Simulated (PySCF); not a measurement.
# UB3LYP/6-311++G(2d,2p) run of C3H6Si (SMILES C=C[C][SiH3])

What is the vertical ionisation energy of C3H6Si at UB3LYP/6-311++G(2d,2p)? 

The results are computed with PySCF 2.14.0.

### 1 The structure to begin with

C3H6Si: 10 atoms, total charge 0, spin state triplet. SMILES: `C=C[C][SiH3]`. The coordinates come from a GFN2-xTB relaxation.

Bond lengths: C1–C2 1.372 Å, C2–C3 1.352 Å, C3–Si4 1.819 Å, C1–H5 1.076 Å, C1–H6 1.075 Å, C2–H7 1.095 Å, Si4–H8 1.470 Å, Si4–H9 1.466 Å, Si4–H10 1.469 Å. Some angles: C1–C2–C3 125.8°, C2–C3–Si4 156.2°, C1–C2–H7 116.6°, C3–C2–H7 117.6°, C2–C1–H5 120.8°, C2–C1–H6 121.5°, C3–Si4–H8 110.5°, C3–Si4–H9 108.3°, C3–Si4–H10 110.2°, H5–C1–H6 117.8°.

### 2 A single-point energy at UB3LYP/6-311++G(2d,2p)

Input file mol.xyz:

```xyz
10

C      0.133790     2.231320    -0.031950
C      0.436360     0.948760    -0.413440
C     -0.102790    -0.177730     0.103260
Si    -0.358920    -1.970110     0.282260
H     -0.589400     2.419420     0.741740
H      0.606670     3.079820    -0.492090
H      1.181630     0.835850    -1.207360
H     -0.788670    -2.559540    -0.993930
H     -1.402190    -2.187930     1.289370
H      0.883510    -2.619840     0.722140
```

Input file input.py:

```python
from pyscf import gto, dft

mol = gto.Mole()
mol.atom = 'mol.xyz'
mol.charge = 0
mol.spin = 2
mol.basis = '6-311++g(2d,2p)'
mol.max_memory = 1860
mol.verbose = 3
mol.build()

myscf = dft.UKS(mol)
myscf.xc = 'b3lyp'
myscf.conv_tol = 1e-10
myscf.grids.level = 4
myscf.kernel()
if not myscf.converged:
    myscf = myscf.newton().run(myscf.mo_coeff, myscf.mo_occ)

e_tot = myscf.e_tot
print('E = %.10f Eh' % e_tot)
```

Started as:

```
OMP_NUM_THREADS=1 python input.py
```

Standard output:

```text
WARN: HOMO -0.202241754093405 >= LUMO -0.204222931169912

converged SCF energy = -407.357439355906  <S^2> = 2.0351669  2S+1 = 3.0233537
E = -407.3574393559 Eh
```

It took 1.8 min on 1 thread of Arm Neoverse V1, shared host; peak memory 1.5 GiB.

### 3 The doublet cation at the same level

Input file calc.py:

```python
from pyscf import gto, dft

mol = gto.M(
    atom='''
C      0.133790     2.231320    -0.031950
C      0.436360     0.948760    -0.413440
C     -0.102790    -0.177730     0.103260
Si    -0.358920    -1.970110     0.282260
H     -0.589400     2.419420     0.741740
H      0.606670     3.079820    -0.492090
H      1.181630     0.835850    -1.207360
H     -0.788670    -2.559540    -0.993930
H     -1.402190    -2.187930     1.289370
H      0.883510    -2.619840     0.722140
''',
    charge=1,
    spin=1,
    max_memory=1860,
    basis='6-311++g(2d,2p)',
    verbose=3,
)

ks = dft.UKS(mol)
ks.xc = 'b3lyp'
ks.conv_tol = 1e-10
ks.grids.level = 4
ks.kernel()
if not ks.converged:
    ks = ks.newton().run(ks.mo_coeff, ks.mo_occ)

e_final = ks.e_tot
print('E = %.10f Eh' % e_final)
```

Started as:

```
OMP_NUM_THREADS=1 python calc.py
```

Standard output:

```text
WARN: HOMO -0.204222931169907 >= LUMO -0.204222931169912

converged SCF energy = -407.04338997068  <S^2> = 0.77304414  2S+1 = 2.0229129
E = -407.0433899707 Eh
```

Run time: 3.4 min. Hardware: 1 thread of Arm Neoverse V1, shared host; peak memory 1.5 GiB.

### 4 Results

At UB3LYP/6-311++G(2d,2p):

| quantity | value |
| --- | --- |
| triplet C3H6Si: total energy | -407.35744 Eh |
| triplet C3H6Si: dipole moment | 0.70 D |
| triplet C3H6Si: HOMO energy (highest over α and β) | -5.89 eV |
| triplet C3H6Si: LUMO energy (lowest over α and β) | -2.66 eV |
| triplet C3H6Si: ⟨S²⟩ | 2.035 |
| doublet cation: total energy | -407.04339 Eh |
| doublet cation: HOMO energy (highest over α and β) | -12.12 eV |
| doublet cation: LUMO energy (lowest over α and β) | -10.66 eV |
| doublet cation: ⟨S²⟩ | 0.773 |
| vertical ionisation energy (to the doublet cation) | 8.546 eV |

Removing an electron at fixed nuclei costs 8.55 eV (825 kJ/mol).
